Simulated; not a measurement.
# TlBi (NiAs type): independent-particle optics

How does TlBi (NiAs type) absorb light if electrons and holes don't interact? The runs, in order: optics with PBE on 6×6×2; optics with r2SCAN on 6×6×2.

Program: an electronic-structure code. Level of theory: plane waves, PAW; no local fields, no excitons. These are calculated values, not measurements.

3 further runs of the same task are left out: 3 that didn't finish. Runs told in other sessions of the task aren't counted.

## (1) Starting point

It takes space group P6_3/mmc (No. 194, hexagonal). Conventional cell: a = 4.176 Å, b = 4.176 Å, c = 8.585 Å, α = 90.00°, β = 90.00°, γ = 120.00°. Tl (site symmetry -3m) has 6 Bi at 3.23 Å in its first shell of neighbours. Bi (site symmetry -6m2) is surrounded by 6 Tl at 3.23 Å.

As a file:

```cif
data_structure
_symmetry_space_group_name_H-M 'P 1'
_symmetry_Int_Tables_number 1
_cell_length_a 4.1757
_cell_length_b 4.1757
_cell_length_c 8.5852
_cell_angle_alpha 90.000
_cell_angle_beta 90.000
_cell_angle_gamma 120.000
_cell_volume 129.64
loop_
_atom_site_label
_atom_site_type_symbol
_atom_site_fract_x
_atom_site_fract_y
_atom_site_fract_z
_atom_site_occupancy
Tl1 Tl 0.00000 0.00000 0.00000 1
Tl2 Tl 0.00000 0.00000 0.50000 1
Bi1 Bi 0.33333 0.66667 0.25000 1
Bi2 Bi 0.66667 0.33333 0.75000 1
```

The cell was relaxed beforehand with r2SCAN; those runs aren't shown. No run includes spin-orbit coupling, which matters for Bi, Tl.

## (2) Optics, PBE

Contents of input.yaml:

```yaml
crystal:
  lattice:
    - [4.1756547681, 0.0, 0.0]
    - [-2.087827384, 3.6162231066, 0.0]
    - [0.0, 0.0, 8.5852252948]
  atoms:
    - { symbol: Tl, position: [0.0, 0.0, 0.0] }
    - { symbol: Tl, position: [0.0, 0.0, 0.5] }
    - { symbol: Bi, position: [0.3333333333, 0.6666666667, 0.25] }
    - { symbol: Bi, position: [0.6666666667, 0.3333333333, 0.75] }
kpoints:
  mp_grid: { grid: [6, 6, 2] }
hamiltonian:
  xc: pbe
scf:
  occupations: { method: fermi_dirac, width: 0.02 }
output:
  optics:
    e_range: [0, 12]
    de: 0.05
    sigma: 0.1
    bands: { spectra_wanted_up_to: 12 }
```

Launch:

```console
$ dft run input.yaml --threads 4 --pin off --max-ram 3686MiB --backend cpu --events-out ev --progress --plain --runs-dir out
```

The log of the run:

```text
Warning: RAYON_NUM_THREADS=4 ignored (pool sized by the plan → 4); use --threads N
Engine: dft, aarch64-unknown-linux-gnu
Pseudopotentials: kind: paw
Pseudopotential: Tl, paw, valence charge 13, recommended cutoff 420 eV (normal), Tl.paw
Pseudopotential: Bi, paw, valence charge 15, recommended cutoff 420 eV (normal), Bi.paw
Functional definition: PBE
  parameter kappa = 0.804
  parameter beta = 0.06672455060314922
  exchange = pbe_x(kappa = kappa, mu = beta*pi^2/3)
  correlation = pbe_c(beta = beta)
Crystal: 4 atoms, lattice volume = 129.638 Å³
Basis set: ecut = 420 eV, 2471 PW (Γ)
Bands: 34, of which v1, the nominal top of the filled ones, is band 28 counted from 1 (27 counted from 0)
Symmetry: 24 space group operations
Space group: P63/mmc (ITA 194), of the structure as read, at distance tolerance 5.1e-5 Å
k-points: 14 of 72
Non-local potential: Tl, projectors of the file, l = 0: 2, l = 1: 2, l = 2: 2, l = 3: 1
Non-local potential: Bi, projectors of the file, l = 0: 2, l = 1: 2, l = 2: 2, l = 3: 2
PAW form: soft (Blöchl's): semilocal exchange-correlation on the pseudo side does not see the compensation charge
PAW one-centre angular grid: Tl, 590 points (default); XC on 64 Gauss nodes
PAW one-centre angular grid: Bi, 590 points (default); XC on 64 Gauss nodes
Initial density: superposition of atomic densities (neutral atoms: chi_scale 0, normalization atom), corrected by the library's trained network
Initial wavefunctions: pseudopotential atomic-orbital guess
Functional: x = pbe(κ = 0.804, μ = 0.2195149727645171), c = pbe(β = 0.06672455060314922)
SCF iter   1: F=—  HF=-47680.664013 eV  |F-HF|=—  |Δ(HF+E_count)|=         —  Δρ=1.08e-3  dr2=2.09e-3  ethr=1.77e-3  ⟨swp⟩=7.2  Hψ=2192  notcnv=0
preconditioner: auto → Resta (q_TF=auto, 2.372 Å⁻¹)  ε∞=3.2  [insulator: Δε(μ)=0.123 eV  Ē_g=16.443 eV  σ=0.020 eV  W_gap=0.81  n_scr=36 (ndim 8)  ℏωp=24.4 eV  f_vac=0.000  D(μ)=2.68/eV (n_scr^D=22)  ε∞_Penn≈3.2]
SCF iter   2: F=—  HF=-47680.662583 eV  |F-HF|=—  |Δ(HF+E_count)|=   1.43e-3  Δρ=6.52e-4  dr2=5.03e-4  ethr=3.73e-6  ⟨swp⟩=2.1  Hψ=1035  notcnv=0  defer=11
SCF iter   3: F=—  HF=-47680.662714 eV  |F-HF|=—  |Δ(HF+E_count)|=   1.31e-4  Δρ=1.97e-4  dr2=5.19e-5  ethr=8.97e-7  ⟨swp⟩=2.0  Hψ=829  notcnv=0  defer=11
SCF iter   4: F=—  HF=-47680.662720 eV  |F-HF|=—  |Δ(HF+E_count)|=   6.11e-6  Δρ=8.24e-5  dr2=6.34e-6  ethr=9.27e-8  ⟨swp⟩=2.0  Hψ=601  notcnv=0  defer=11
SCF iter   5: F=—  HF=-47680.662698 eV  |F-HF|=—  |Δ(HF+E_count)|=   2.17e-5  Δρ=1.03e-5  dr2=1.56e-7  ethr=1.13e-8  ⟨swp⟩=2.0  Hψ=842  notcnv=0  defer=11
SCF iter   6: F=—  HF=-47680.662717 eV  |F-HF|=—  |Δ(HF+E_count)|=   1.86e-5  Δρ=5.48e-6  dr2=2.70e-8  ethr=2.79e-10  ⟨swp⟩=2.0  Hψ=601  notcnv=0  defer=11
SCF iter   7: F=—  HF=-47680.662717 eV  |F-HF|=—  |Δ(HF+E_count)|=   9.15e-9  Δρ=3.43e-7  dr2=1.22e-10  ethr=4.82e-11  ⟨swp⟩=2.0  Hψ=842  notcnv=0  defer=11
SCF iter   8: F=-47680.662717 eV  HF=-47680.662717 eV  |F-HF|=3.64e-11  |Δ(HF+E_count)|=  8.00e-11  Δρ=5.74e-8  dr2=3.99e-12  ethr=1.00e-12  ⟨swp⟩=6.2  Hψ=1641  notcnv=0
SCF 1 converged in 8 iterations: F = -47680.662717 eV  dr2 = 3.99e-12
NSCF: frozen V_eff on 14 k-points
Optics k sum: 0 of 14 k-points
[...]
output.optics: what the bands over the 67 summed would add to eps1, eps2 and the energy-loss function is held between a lower and an upper bound (9 Lanczos steps). eps1, eps2 and their loss function (loss_summed_bands) are given on every row as the summed bands alone make them. Along an axis, on a row where the two bounds hold the loss function to about 1 % of the greater of itself and 0.5 % of |1/eps|, its cell (loss_completed) is given, with the completed eps1 and eps2 that it is formed of (a cell that is left empty reads nan in the table and null in the record). The two bounds hold it so along every axis on all 240 rows up to 12.000 eV. The run works to bound the rows up to 12.000 eV and no higher ones: a peak of the loss function over that energy may be left empty with no warning. To have the run work for it, set output.optics.bands.spectra_wanted_up_to to a higher energy. perfect_screening_sum, loss_f_sum_n_eff and, beside carriers, perfect_screening_limit are those of loss_summed_bands: over the bounded function the two sums would run over rows that are not all bounded, and lack what the bands left out lay past the top of the energy grid. Bounded is said of the bands left out alone, which are those that the basis at basis.ecutwfc holds: it says nothing of that cutoff, of the k-point mesh, of what the sum inside its cells errs by (eps2_relative_error), of the factors of all_electron_strengths, nor of how far the SCF is converged. The bands left out are taken at the k-points, and what their mean over the points' cells stands off that by is in neither bound: the run's estimate of it, which the test of a row counts in, is 0.25 % of |eps| at the most among the values given; where the mean stood off by over 0.5 % the points' spread read 0.1 to 3 times that
SCF converged after 8 iterations
Free energy (F): -47680.662717 eV
Harris-Foulkes:  -47680.662717 eV  (|F-HF|=3.64e-11)
Internal energy: -47680.658777 eV  (E = F + TS)
E sigma→0 (E₀):  -47680.660747 eV
Entropy (-TS):   -0.003940 eV (-0.985 meV/atom)
Fermi energy:    9.668799 eV
--- Per-component energies (eV) ---
  E_band       = -217.160233
  E_kinetic    = 1272.842932
  E_local      = -4919.102228  (includes V_loc(G=0)·N_el)
  E_nonlocal   = 1753.076638
  E_hartree    = 1683.900430
  E_xc         = -762.693021
  E_vxc        = -571.299254  (∫ρ·V_xc dr)
  E_paw        = -41656.490177  (= ΣΔE_a)
  E_vpaw       = -1120.478383  (= ΣTr[D̂ρ^β])
  E_aug_tail   = -0.000809  (compensation charges beyond the density's cutoff)
  E_ewald      = -5052.192543
  E_smearing   = -0.003940  (= −TS)
  E_closure    = 0.000000  (closes the sum)
  Σ components = -47680.662717   (vs F -47680.662717, Δ=0.00e0)
--- Band table (eV; the first three rows and the last of 14) ---
  k-point 0: bands = ["-13.0414", "-13.0414", "-13.0401", "-13.0401", "-13.0144", "-13.0144", "-13.0096", "-13.0096", "-13.0069", "-13.0028", "-2.3599", "-1.6901", "-1.6901", "-1.6392", "-1.6392", "-1.6284", "-1.6102", "-1.6010", "-1.6010", "-1.5857", "-1.5857", "-1.4279", "2.1248", "5.7082", "8.0367", "10.6009", "10.6009", "11.2203", "11.2203", "12.2802", "13.3929", "14.3914", "14.3914", "14.5617"]
  k-point 1: bands = ["-13.0408", "-13.0408", "-13.0408", "-13.0408", "-13.0120", "-13.0120", "-13.0120", "-13.0120", "-13.0049", "-13.0049", "-1.9916", "-1.9916", "-1.6640", "-1.6640", "-1.6640", "-1.6640", "-1.5986", "-1.5986", "-1.5942", "-1.5942", "-1.5942", "-1.5942", "3.5563", "3.5563", "10.4401", "10.4401", "10.8932", "10.8932", "10.8932", "10.8932", "14.3098", "14.3098", "14.4358", "14.4358"]
  k-point 2: bands = ["-13.0414", "-13.0409", "-13.0354", "-13.0344", "-13.0159", "-13.0147", "-13.0135", "-13.0107", "-13.0033", "-12.9999", "-2.1558", "-1.9673", "-1.6787", "-1.6642", "-1.6281", "-1.6227", "-1.6017", "-1.5924", "-1.5850", "-1.5786", "-1.5785", "-0.9178", "2.4427", "5.2051", "8.3586", "8.8624", "9.9173", "10.2802", "11.0448", "11.0575", "12.8542", "13.8301", "14.4623", "14.7325"]
  k-point 13: bands = ["-13.0294", "-13.0294", "-13.0266", "-13.0266", "-13.0196", "-13.0196", "-13.0193", "-13.0193", "-12.9908", "-12.9908", "-2.0471", "-2.0471", "-1.7177", "-1.7177", "-1.5886", "-1.5886", "-1.5856", "-1.5856", "-1.5777", "-1.5777", "-0.1015", "-0.1015", "3.6373", "3.6373", "6.5821", "6.5821", "8.7188", "8.7188", "9.2592", "9.2592", "10.9088", "10.9088", "16.1393", "16.1393"]
```

Run time: 2.9 min. Hardware: 4 threads of Arm Neoverse V1, shared host; peak memory 1 GiB.

From the head of optics.tsv:

```
# eps2_relative_error = 0.0037
# drude_weight_relative_error = 0.0500
# drude_damping_ev = 0e0
# drude_plasma_energy_squared_ev2(xx yy zz xy xz yz) = 43.812471 43.812471 50.059292 -0.000000 0.000000 0.000000
# drude_plasma_energy_ev(xx yy zz) = 6.619099 6.619099 7.075259
# f_sum_n_eff(xx yy zz) = 35.074449 35.074449 34.739157 of n_electrons = 56.000000
# n_bands = 67
# n_bands_set_by = photon_energy
# valid_up_to_ev = 20.000669
```

The dielectric function from optics.tsv (yy equals xx), one row in 8 (narrow peaks fall between the rows):

```
E (eV)  ε₂ xx   ε₂ zz      ε₁ xx      ε₁ zz
  0.05  46.83   43.28  -17347.00  -19815.00
  0.45  78.71  125.18    -167.76    -196.47
  0.85  55.68   73.33     -59.36     -57.87
  1.25  33.98   43.28     -34.60     -35.88
  1.65  26.61   44.90     -31.58     -38.10
  2.05  10.96   25.88     -23.15     -33.21
  2.45   4.79   12.20     -13.09     -27.24
  2.85   5.41    6.09      -8.13     -18.36
  3.25   4.37    4.94      -5.49     -13.01
  3.65   5.33    3.69      -1.29     -10.34
  4.05   5.98    2.72      -4.15      -7.76
  4.45   5.26    2.73      -3.37      -6.16
  4.85   5.28    2.41      -2.92      -5.23
  5.25   4.63    1.81      -4.03      -4.35
  5.65   3.67    1.80      -3.01      -3.28
  6.05   3.30    2.03      -2.88      -3.35
  6.45   2.97    1.55      -2.91      -2.70
  6.85   2.14    1.38      -2.84      -2.65
  7.25   1.43    1.02      -2.25      -2.18
  7.65   1.33    0.78      -1.64      -1.71
  8.05   1.21    0.86      -1.34      -1.39
  8.45   1.11    0.70      -1.29      -1.25
  8.85   0.85    0.58      -0.94      -0.93
  9.25   0.82    0.57      -0.69      -0.70
  9.65   0.75    0.52      -0.49      -0.48
 10.05   0.72    0.57      -0.22      -0.21
 10.45   0.86    0.69       0.02      -0.10
 10.85   1.00    0.73      -0.03      -0.08
 11.25   0.98    0.76      -0.03       0.12
 11.65   0.94    0.87      -0.07      -0.07
```

Tallest peaks of ε₂ (mean of the periodic axes): 96.3 at 0.40 eV, 39.0 at 1.50 eV. The bands are partly filled, so the low end hangs on the mesh and the damping.

## (3) Optics, r2SCAN

input.yaml: that of step 2 with these lines changed.

```diff
@@ -13,3 +13,3 @@
 hamiltonian:
-  xc: pbe
+  xc: r2scan
 scf:
```

Launch:

```console
$ dft run input.yaml --threads 4 --pin off --max-ram 3686MiB --backend cpu --events-out ev --progress --plain --runs-dir out
```

The log of the run:

```text
Warning: RAYON_NUM_THREADS=4 ignored (pool sized by the plan → 4); use --threads N
Engine: dft, aarch64-unknown-linux-gnu
Pseudopotentials: kind: paw
Pseudopotential: Tl, paw, valence charge 13, recommended cutoff 500 eV (meta_gga), Tl.paw
Pseudopotential: Bi, paw, valence charge 15, recommended cutoff 500 eV (meta_gga), Bi.paw
Functional definition: r2SCAN
  parameter k0 = 0.174
  parameter k1 = 0.065
  parameter a1 = 4.9479
  exchange = r2scan_x(k0 = k0, k1 = k1, a1 = a1)
  correlation = r2scan_c
Crystal: 4 atoms, lattice volume = 129.638 Å³
Basis set: ecut = 500 eV, 3349 PW (Γ), exchange–correlation on 128×128×256 points (64 copies of the dense FFT grid, shifted against one another)
Bands: 34, of which v1, the nominal top of the filled ones, is band 28 counted from 1 (27 counted from 0)
Symmetry: 24 space group operations
Space group: P63/mmc (ITA 194), of the structure as read, at distance tolerance 5.1e-5 Å
k-points: 14 of 72
Non-local potential: Tl, projectors of the file, l = 0: 2, l = 1: 2, l = 2: 2, l = 3: 1
Non-local potential: Bi, projectors of the file, l = 0: 2, l = 1: 2, l = 2: 2, l = 3: 2
PAW form: soft (Blöchl's): semilocal exchange-correlation on the pseudo side does not see the compensation charge
PAW frozen core: Tl, regenerated for the run's functional (the file was generated under x = pbe(κ = 0.804, μ = 0.2195149727645171), c = pbe(β = 0.06672455060314922))
PAW frozen core: Bi, regenerated for the run's functional (the file was generated under x = pbe(κ = 0.804, μ = 0.2195149727645171), c = pbe(β = 0.06672455060314922))
PAW one-centre angular grid: Tl, 590 points (default); XC on 160 Gauss nodes
PAW one-centre angular grid: Bi, 590 points (default); XC on 160 Gauss nodes
Initial density: superposition of atomic densities (neutral atoms: chi_scale 0, normalization atom), corrected by the library's trained network
Initial wavefunctions: pseudopotential atomic-orbital guess
Functional: x = r2scan, c = r2scan; τ floored in thin density (d = 2e-4 eV/Å³)
SCF iter   1: F=—  HF=-47738.520276 eV  |F-HF|=—  |Δ(HF+E_count)|=         —  Δρ=6.64e-3  dr2=4.45e-2  dr2_τ=1.71e-2  ethr=1.77e-3  ⟨swp⟩=7.5  Hψ=2157  notcnv=0
preconditioner: auto → Resta (q_TF=auto, 2.372 Å⁻¹)  ε∞=3.0  [insulator: Δε(μ)=0.121 eV  Ē_g=17.238 eV  σ=0.020 eV  W_gap=0.86  n_scr=36 (ndim 8)  ℏωp=24.4 eV  f_vac=0.000  D(μ)=2.80/eV (n_scr^D=22)  ε∞_Penn≈3.0]
SCF iter   2: F=—  HF=-47738.526881 eV  |F-HF|=—  |Δ(HF+E_count)|=   6.60e-3  Δρ=2.51e-3  dr2=7.17e-3  dr2_τ=8.09e-4  ethr=7.94e-5  ⟨swp⟩=2.1  Hψ=904  notcnv=0  defer=23
SCF iter   3: F=—  HF=-47738.527572 eV  |F-HF|=—  |Δ(HF+E_count)|=   6.91e-4  Δρ=5.95e-4  dr2=4.89e-4  dr2_τ=2.79e-5  ethr=1.28e-5  ⟨swp⟩=2.0  Hψ=766  notcnv=0  defer=23
SCF iter   4: F=—  HF=-47738.527893 eV  |F-HF|=—  |Δ(HF+E_count)|=   3.21e-4  Δρ=1.63e-4  dr2=3.75e-5  dr2_τ=1.43e-6  ethr=8.73e-7  ⟨swp⟩=2.0  Hψ=701  notcnv=0  defer=23
SCF iter   5: F=—  HF=-47738.527896 eV  |F-HF|=—  |Δ(HF+E_count)|=   2.84e-6  Δρ=3.01e-5  dr2=1.23e-6  dr2_τ=5.60e-8  ethr=6.69e-8  ⟨swp⟩=2.0  Hψ=701  notcnv=0  defer=23
SCF iter   6: F=—  HF=-47738.527918 eV  |F-HF|=—  |Δ(HF+E_count)|=   2.26e-5  Δρ=7.24e-6  dr2=5.78e-8  dr2_τ=4.40e-9  ethr=2.20e-9  ⟨swp⟩=2.0  Hψ=842  notcnv=0  defer=23
SCF iter   7: F=—  HF=-47738.527918 eV  |F-HF|=—  |Δ(HF+E_count)|=   6.56e-8  Δρ=9.16e-7  dr2=1.27e-9  dr2_τ=4.98e-11  ethr=1.03e-10  ⟨swp⟩=2.0  Hψ=703  notcnv=0  defer=23
SCF iter   8: F=—  HF=-47738.527918 eV  |F-HF|=—  |Δ(HF+E_count)|=   2.18e-9  Δρ=2.32e-7  dr2=9.01e-11  dr2_τ=3.05e-12  ethr=2.27e-12  ⟨swp⟩=2.0  Hψ=719  notcnv=0  defer=23
SCF iter   9: F=-47738.527918 eV  HF=-47738.527918 eV  |F-HF|=7.28e-12  |Δ(HF+E_count)|=  5.82e-11  Δρ=4.24e-8  dr2=2.51e-12  dr2_τ=7.96e-14  ethr=1.00e-12  ⟨swp⟩=6.9  Hψ=1689  notcnv=0
SCF 1 converged in 9 iterations: F = -47738.527918 eV  dr2 = 2.51e-12
NSCF: frozen V_eff on 14 k-points
Optics k sum: 0 of 14 k-points
[...]
output.optics: what the bands over the 67 summed would add to eps1, eps2 and the energy-loss function is held between a lower and an upper bound (10 Lanczos steps). eps1, eps2 and their loss function (loss_summed_bands) are given on every row as the summed bands alone make them. Along an axis, on a row where the two bounds hold the loss function to about 1 % of the greater of itself and 0.5 % of |1/eps|, its cell (loss_completed) is given, with the completed eps1 and eps2 that it is formed of (a cell that is left empty reads nan in the table and null in the record). The two bounds hold it so along every axis on all 240 rows up to 12.000 eV. The run works to bound the rows up to 12.000 eV and no higher ones: a peak of the loss function over that energy may be left empty with no warning. To have the run work for it, set output.optics.bands.spectra_wanted_up_to to a higher energy. perfect_screening_sum, loss_f_sum_n_eff and, beside carriers, perfect_screening_limit are those of loss_summed_bands: over the bounded function the two sums would run over rows that are not all bounded, and lack what the bands left out lay past the top of the energy grid. Bounded is said of the bands left out alone, which are those that the basis at basis.ecutwfc holds: it says nothing of that cutoff, of the k-point mesh, of what the sum inside its cells errs by (eps2_relative_error), of the factors of all_electron_strengths, nor of how far the SCF is converged. The bands left out are taken at the k-points, and what their mean over the points' cells stands off that by is in neither bound: the run's estimate of it, which the test of a row counts in, is 0.23 % of |eps| at the most among the values given; where the mean stood off by over 0.5 % the points' spread read 0.1 to 3 times that
SCF converged after 9 iterations
Free energy (F): -47738.527918 eV
Harris-Foulkes:  -47738.527918 eV  (|F-HF|=7.28e-12)
Internal energy: -47738.523493 eV  (E = F + TS)
E sigma→0 (E₀):  -47738.525706 eV
Entropy (-TS):   -0.004425 eV (-1.106 meV/atom)
Fermi energy:    9.524069 eV
--- Per-component energies (eV) ---
  E_band       = -251.786386
  E_kinetic    = 1272.432833
  E_local      = -4929.329223  (includes V_loc(G=0)·N_el)
  E_nonlocal   = 1756.093701
  E_hartree    = 1690.986324
  E_xc         = -716.286811
  E_vxc        = -623.377524  (∫ρ·V_xc dr)
  E_paw        = -41764.057880  (= ΣΔE_a)
  E_vpaw       = -1155.451859  (= ΣTr[D̂ρ^β])
  E_aug_tail   = -0.000512  (compensation charges beyond the density's cutoff)
  E_vtau       = 45.873576  (kinetic-family band-sum trace: ∫τ·v_τ [+ j·A + Jᵃ·Aᵃ] dr)
  E_ewald      = -5052.192543
  E_core_change = 3.830616  (= ΣΔE_core)
  E_smearing   = -0.004425  (= −TS)
  E_closure    = 0.000000  (closes the sum)
  Σ components = -47738.527918   (vs F -47738.527918, Δ=0.00e0)
--- Band table (eV; the first three rows and the last of 14) ---
  k-point 0: bands = ["-13.8845", "-13.8845", "-13.8831", "-13.8831", "-13.8575", "-13.8575", "-13.8522", "-13.8522", "-13.8495", "-13.8450", "-2.9691", "-2.3413", "-2.3413", "-2.2871", "-2.2871", "-2.2603", "-2.2529", "-2.2479", "-2.2479", "-2.2315", "-2.2315", "-1.9666", "1.6957", "5.5957", "7.7666", "10.4538", "10.4538", "11.1145", "11.1145", "12.5759", "13.4890", "14.4735", "14.4735", "14.7060"]
  k-point 1: bands = ["-13.8838", "-13.8838", "-13.8838", "-13.8838", "-13.8548", "-13.8548", "-13.8548", "-13.8548", "-13.8472", "-13.8472", "-2.5838", "-2.5838", "-2.3133", "-2.3133", "-2.3133", "-2.3133", "-2.2408", "-2.2408", "-2.2408", "-2.2408", "-2.2249", "-2.2249", "3.2261", "3.2261", "10.4433", "10.4433", "10.7643", "10.7643", "10.7643", "10.7643", "14.5555", "14.5555", "14.5555", "14.5555"]
  k-point 2: bands = ["-13.8845", "-13.8839", "-13.8780", "-13.8768", "-13.8591", "-13.8579", "-13.8565", "-13.8533", "-13.8456", "-13.8418", "-2.7648", "-2.6052", "-2.3288", "-2.3132", "-2.2749", "-2.2692", "-2.2475", "-2.2405", "-2.2291", "-2.2256", "-2.2033", "-1.4500", "2.0287", "5.0267", "8.1037", "8.7601", "9.7590", "10.1949", "10.9319", "11.0236", "13.0544", "13.9047", "14.7057", "14.9266"]
  k-point 13: bands = ["-13.8715", "-13.8715", "-13.8684", "-13.8684", "-13.8633", "-13.8633", "-13.8629", "-13.8629", "-13.8322", "-13.8322", "-2.7004", "-2.7004", "-2.3703", "-2.3703", "-2.2341", "-2.2341", "-2.2317", "-2.2317", "-2.2255", "-2.2255", "-0.5743", "-0.5743", "3.2734", "3.2734", "6.3535", "6.3535", "8.5873", "8.5873", "9.0953", "9.0953", "11.0021", "11.0021", "16.3490", "16.3490"]
```

Wall time 3.3 min (4 threads of Arm Neoverse V1, shared host); peak memory 1.2 GiB.

From the head of optics.tsv:

```
# eps2_relative_error = 0.0047
# drude_weight_relative_error = 0.0500
# drude_damping_ev = 0e0
# drude_plasma_energy_squared_ev2(xx yy zz xy xz yz) = 45.417801 45.417801 51.309354 -0.000000 0.000000 0.000000
# drude_plasma_energy_ev(xx yy zz) = 6.739273 6.739273 7.163055
# f_sum_n_eff(xx yy zz) = 36.783115 36.783115 36.414806 of n_electrons = 56.000000
# n_bands = 67
# n_bands_set_by = photon_energy
# valid_up_to_ev = 20.984933
```

The dielectric function from optics.tsv (yy equals xx), one row in 15 (narrow peaks fall between the rows):

```
E (eV)  ε₂ xx  ε₂ zz      ε₁ xx      ε₁ zz
  0.05  36.22  40.12  -18006.00  -20335.00
  0.80  53.26  63.44     -68.16     -69.69
  1.55  29.29  40.09     -25.86     -19.63
  2.30   7.22  21.61     -18.17     -29.70
  3.05   5.19   6.12      -6.42     -16.87
  3.80   3.92   3.80      -2.45     -10.00
  4.55   5.06   2.60      -2.61      -6.21
  5.30   4.98   2.22      -3.41      -4.62
  6.05   3.74   1.62      -2.90      -3.02
  6.80   2.59   1.40      -2.35      -2.61
  7.55   1.53   0.97      -2.19      -2.08
  8.30   1.26   0.74      -1.28      -1.29
  9.05   1.00   0.67      -1.07      -0.99
  9.80   0.81   0.55      -0.53      -0.55
 10.55   0.77   0.61      -0.14      -0.14
 11.30   1.00   0.72       0.00      -0.06
```

Tallest peaks of ε₂ (mean of the periodic axes): 93.4 at 0.45 eV, 33.2 at 1.60 eV. The bands are partly filled, so the low end hangs on the mesh and the damping.

## (4) Comparison

| level | mesh | tallest peak of ε₂ | time |
| --- | --- | --- | --- |
| PBE | 6×6×2 | 96.3 at 0.40 eV | 2.9 min |
| r2SCAN | 6×6×2 | 93.4 at 0.45 eV | 3.3 min |

## (5) What came out

```
                  quantity            value
   tallest peak of ε₂, PBE  96.3 at 0.40 eV
tallest peak of ε₂, r2SCAN  93.4 at 0.45 eV
```

What this shows: The bands overlap (by 3.5 to 3.6 eV on the mesh), so no ε∞ is quoted there; free carriers add a Drude term, which without damping shows in ε₁ alone. For such bands the peaks and the Drude weight on a 6×6×2 mesh aren't converged.
